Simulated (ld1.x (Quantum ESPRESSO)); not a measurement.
# Pseudopotential generation for praseodymium: TM, PBE

Task: generate the file, and judge it by its errors in other configurations, its logarithmic derivatives, its ghosts and its cutoff.

Program: ld1.x (Quantum ESPRESSO) 7.5. Reference atom: PBE, scalar-relativistic, spherical and spin-unpolarised. All values are calculated.

### 1 Starting point

Typed settings, in words:

```
element                 : praseodymium (Pr, Z = 59)
type                    : norm-conserving Troullier–Martins (Kleinman–Bylander form)
frozen core             : [Xe]
valence charge          : 5
reference configuration : 4f3 5d0 6s1.5 6p0.5
partial waves           : 6s (bound): rc 3.65 bohr; 5d (bound, empty): rc 3.95 bohr; 4f (bound): rc 0.80 bohr; 6p (bound): rc 4.20 bohr
local potential         : the p channel
core correction         : not asked for
```

An earlier all-electron run gives the scale for the radii.

All-electron outer shells of the reference configuration (PBE, scalar-relativistic, ld1.x):

| shell | level (eV) | outermost node (bohr) | outermost maximum (bohr) |
| --- | --- | --- | --- |
| 5s | -39.63 | 0.74 | 1.35 |
| 5p | -22.07 | 0.79 | 1.53 |
| 6s | -3.80 | 1.81 | 3.85 |
| 5d | -2.48 | 0.91 | 2.25 |
| 4f | -1.83 | – | 0.69 |
| 6p | -1.52 | 2.17 | 5.07 |

### 2 The generation run

Contents of Pr.in:

```
 &input
   title='Pr', zed=59., rel=1, dft='PBE', iswitch=3,
   config='[Xe] 4f3 5d0 6s1.5 6p0.5',
   nld=4, rlderiv=4.55, eminld=-2.0, emaxld=5.0, deld=0.02
 /
 &inputp
   pseudotype=2, tm=.true., lloc=1,
   nlcc=.false.,
   file_pseudopw='Pr.UPF', file_wfcaegen='ae.wfc', file_wfcncgen='nc.wfc', file_beta='beta', file_chi='chi'
 /
4
6S  1  0   1.50   0.00  3.65  3.65  0.0
5D  3  2   0.00   0.00  3.95  3.95  0.0
4F  4  3   3.00   0.00  0.80  0.80  0.0
6P  2  1   0.50   0.00  4.20  4.20  0.0
 &test
   configts(1)='4f3 5d0 6s1.5 6p0.5'
 /
```

On the command line:

```console
ld1.x < Pr.in > Pr.out
```

The output, Pr.out (without the banner and most projector matrices):

```text
     Program LD1 v.7.5
     --------------------------- All-electron run ----------------------------

     Pr
     scalar relativistic calculation

     atomic number is 59.00
     dft =PBE   lsd =0 sic =0 latt =0  beta=0.20 tr2=1.0E-14
     Exchange-correlation= PBE
                           (   1   4   3   4   0   0   0)
     mesh =1255 r(mesh) =  99.23220 a.u. xmin = -7.00 dx = 0.01250
     1 Ry =  13.60569312 eV, c = 137.03599908

     n l     nl                  e(Ry)          e(Ha)          e(eV)
     1 0     1S 1( 2.00)     -3073.5777     -1536.7888    -41818.1550
     2 0     2S 1( 2.00)      -494.4956      -247.2478     -6727.9554
     2 1     2P 1( 6.00)      -442.4433      -221.2216     -6019.7475
     3 0     3S 1( 2.00)      -106.7158       -53.3579     -1451.9424
     3 1     3P 1( 6.00)       -90.2320       -45.1160     -1227.6693
     4 0     4S 1( 2.00)       -21.2453       -10.6227      -289.0571
     4 1     4P 1( 6.00)       -15.8613        -7.9307      -215.8040
     3 2     3D 1(10.00)       -67.1009       -33.5504      -912.9538
     5 0     5S 1( 2.00)        -2.9127        -1.4564       -39.6299
     5 1     5P 1( 6.00)        -1.6222        -0.8111       -22.0705
     4 2     4D 1(10.00)        -8.1640        -4.0820      -111.0773
     4 3     4F 1( 3.00)        -0.1342        -0.0671        -1.8260
     5 2     5D 1( 0.00)        -0.1822        -0.0911        -2.4784
     6 0     6S 1( 1.50)        -0.2790        -0.1395        -3.7956
     6 1     6P 1( 0.50)        -0.1120        -0.0560        -1.5245

     final scf error:  1.5E-15 reached in  32 iterations

     Etot =  -18474.586025 Ry,   -9237.293012 Ha, -251359.548029 eV

     Ekin =   19622.521045 Ry,    9811.260523 Ha,  266977.999640 eV
     Encl =  -44819.996370 Ry,  -22409.998185 Ha, -609807.116379 eV
     Eh   =    7154.366760 Ry,    3577.183380 Ha,   97340.118629 eV
     Exc  =    -431.477461 Ry,    -215.738730 Ha,   -5870.549920 eV

     normalization and overlap integrals

     s(1S/1S) =  1.000000  <r> =   0.0241  <r2> =    0.0008  r(max) =   0.0153
     s(2S/2S) =  1.000000  <r> =   0.1031  <r2> =    0.0125  r(max) =   0.0872
     s(2P/2P) =  1.000000  <r> =   0.0905  <r2> =    0.0100  r(max) =   0.0705
     s(3S/3S) =  1.000000  <r> =   0.2723  <r2> =    0.0847  r(max) =   0.2491
     s(3P/3P) =  1.000000  <r> =   0.2704  <r2> =    0.0848  r(max) =   0.2429
     s(4S/4S) =  1.000000  <r> =   0.6225  <r2> =    0.4371  r(max) =   0.5755
     s(4P/4P) =  1.000000  <r> =   0.6594  <r2> =    0.4944  r(max) =   0.6050
     s(3D/3D) =  1.000000  <r> =   0.2475  <r2> =    0.0722  r(max) =   0.2014
     s(5S/5S) =  1.000000  <r> =   1.5075  <r2> =    2.5558  r(max) =   1.3464
     s(5P/5P) =  1.000000  <r> =   1.7651  <r2> =    3.5392  r(max) =   1.5257
     s(4D/4D) =  1.000000  <r> =   0.7273  <r2> =    0.6139  r(max) =   0.6360
     s(4F/4F) =  1.000001  <r> =   1.1998  <r2> =    2.0964  r(max) =   0.6942
     s(5D/5D) =  1.000000  <r> =   3.2368  <r2> =   12.9154  r(max) =   2.2478
     s(6S/6S) =  1.000000  <r> =   4.4574  <r2> =   22.5117  r(max) =   3.8476
     s(6P/6P) =  1.000000  <r> =   6.0727  <r2> =   42.1852  r(max) =   5.0655

     ------------------------ End of All-electron run ------------------------

     --------------------- Generating NC pseudopotential ---------------------

      Generating local pot.: lloc=1, matching radius rcloc =   4.2000

      Wfc   6S  rcut= 3.660  Using Troullier-Martins method

      Wfc   5D  rcut= 3.945  Using Troullier-Martins method

      Wfc   4F  rcut= 0.796  Using Troullier-Martins method

       Warning: n=4, l=3 expected 0 nodes, found 1
       Setting wfc to zero for this iteration
       (This warning will only be printed once per wavefunction)

     ------------------- End of pseudopotential generation -------------------

     [... the all-electron block is printed once more ...]


     Computing logarithmic derivative in   4.55503
     Computing logarithmic derivative in   4.55503
     Computing the partial wave expansion
     R is outside the sphere for l=    0 j= 0.00
       no projector for channel:   1
     R is outside the sphere for l=    2 j= 0.00
     R is outside the sphere for l=    3 j= 0.00

     ---------------------- Testing the pseudopotential ----------------------

     Pr
     scalar relativistic calculation

     atomic number is 59.00   valence charge is  5.00
     dft =PBE   lsd =0 sic =0 latt =0  beta=0.20 tr2=1.0E-14
     mesh =1255 r(mesh) =  99.23220 xmin = -7.00 dx = 0.01250

     n l     nl             e AE (Ry)        e PS (Ry)    De AE-PS (Ry)
     4 3     4F   1( 3.00)       -0.13421       -0.14757        0.01336  !
     3 2     5D   1( 0.00)       -0.18216       -0.18562        0.00346
     1 0     6S   1( 1.50)       -0.27897       -0.28059        0.00161
     2 1     6P   1( 0.50)       -0.11205       -0.11246        0.00042

     eps = 4.6E-15  iter = 15

     Etot =  -18474.586025 Ry,   -9237.293012 Ha, -251359.548029 eV
     Etotps =   -10.793409 Ry,      -5.396704 Ha,    -146.851806 eV

     Ekin =      71.542479 Ry,      35.771240 Ha,     973.385017 eV
     Encl =     -18.519001 Ry,      -9.259501 Ha,    -251.963850 eV
     Ehrt =      10.833108 Ry,       5.416554 Ha,     147.391939 eV
     Ecxc =      -3.368207 Ry,      -1.684104 Ha,     -45.826793 eV
     Epseu=     -71.281787 Ry,     -35.640894 Ha,    -969.838120 eV

     ---------------------- End of pseudopotential test ----------------------
```

Wall time 1.9 s (1 thread, shared host). This counts the later configuration tests of the new file too.

All-electron and pseudo partial waves u(r) = r·R(r), from the program's wave files:

| r (bohr) | 4f AE | 4f PS |
| --- | --- | --- |
| 0.210 | 0.2647 | 0.1554 |
| 0.420 | 0.7347 | 0.7602 |
| 0.630 | 0.9157 | 0.9228 |
| 0.840 | 0.8938 | 0.8938 |
| 1.050 | 0.8002 | 0.8002 |
| 1.260 | 0.6950 | 0.6950 |
| 1.470 | 0.5969 | 0.5969 |
| 1.680 | 0.5103 | 0.5103 |
| 1.890 | 0.4359 | 0.4359 |
| 2.100 | 0.3730 | 0.3730 |
| 2.310 | 0.3201 | 0.3201 |
| 2.520 | 0.2759 | 0.2759 |
| 2.730 | 0.2390 | 0.2390 |
| 2.940 | 0.2081 | 0.2081 |
| 3.150 | 0.1822 | 0.1822 |
| 3.360 | 0.1604 | 0.1604 |
| 3.570 | 0.1421 | 0.1421 |
| 3.780 | 0.1264 | 0.1264 |
| 3.990 | 0.1130 | 0.1130 |
| 4.200 | 0.1013 | 0.1013 |
| 4.410 | 0.0912 | 0.0912 |
| 4.620 | 0.0822 | 0.0822 |
| 4.830 | 0.0742 | 0.0742 |
| 5.040 | 0.0672 | 0.0672 |
| 5.250 | 0.0608 | 0.0608 |
| 5.460 | 0.0551 | 0.0551 |

(Continued in part 2 of 2.)
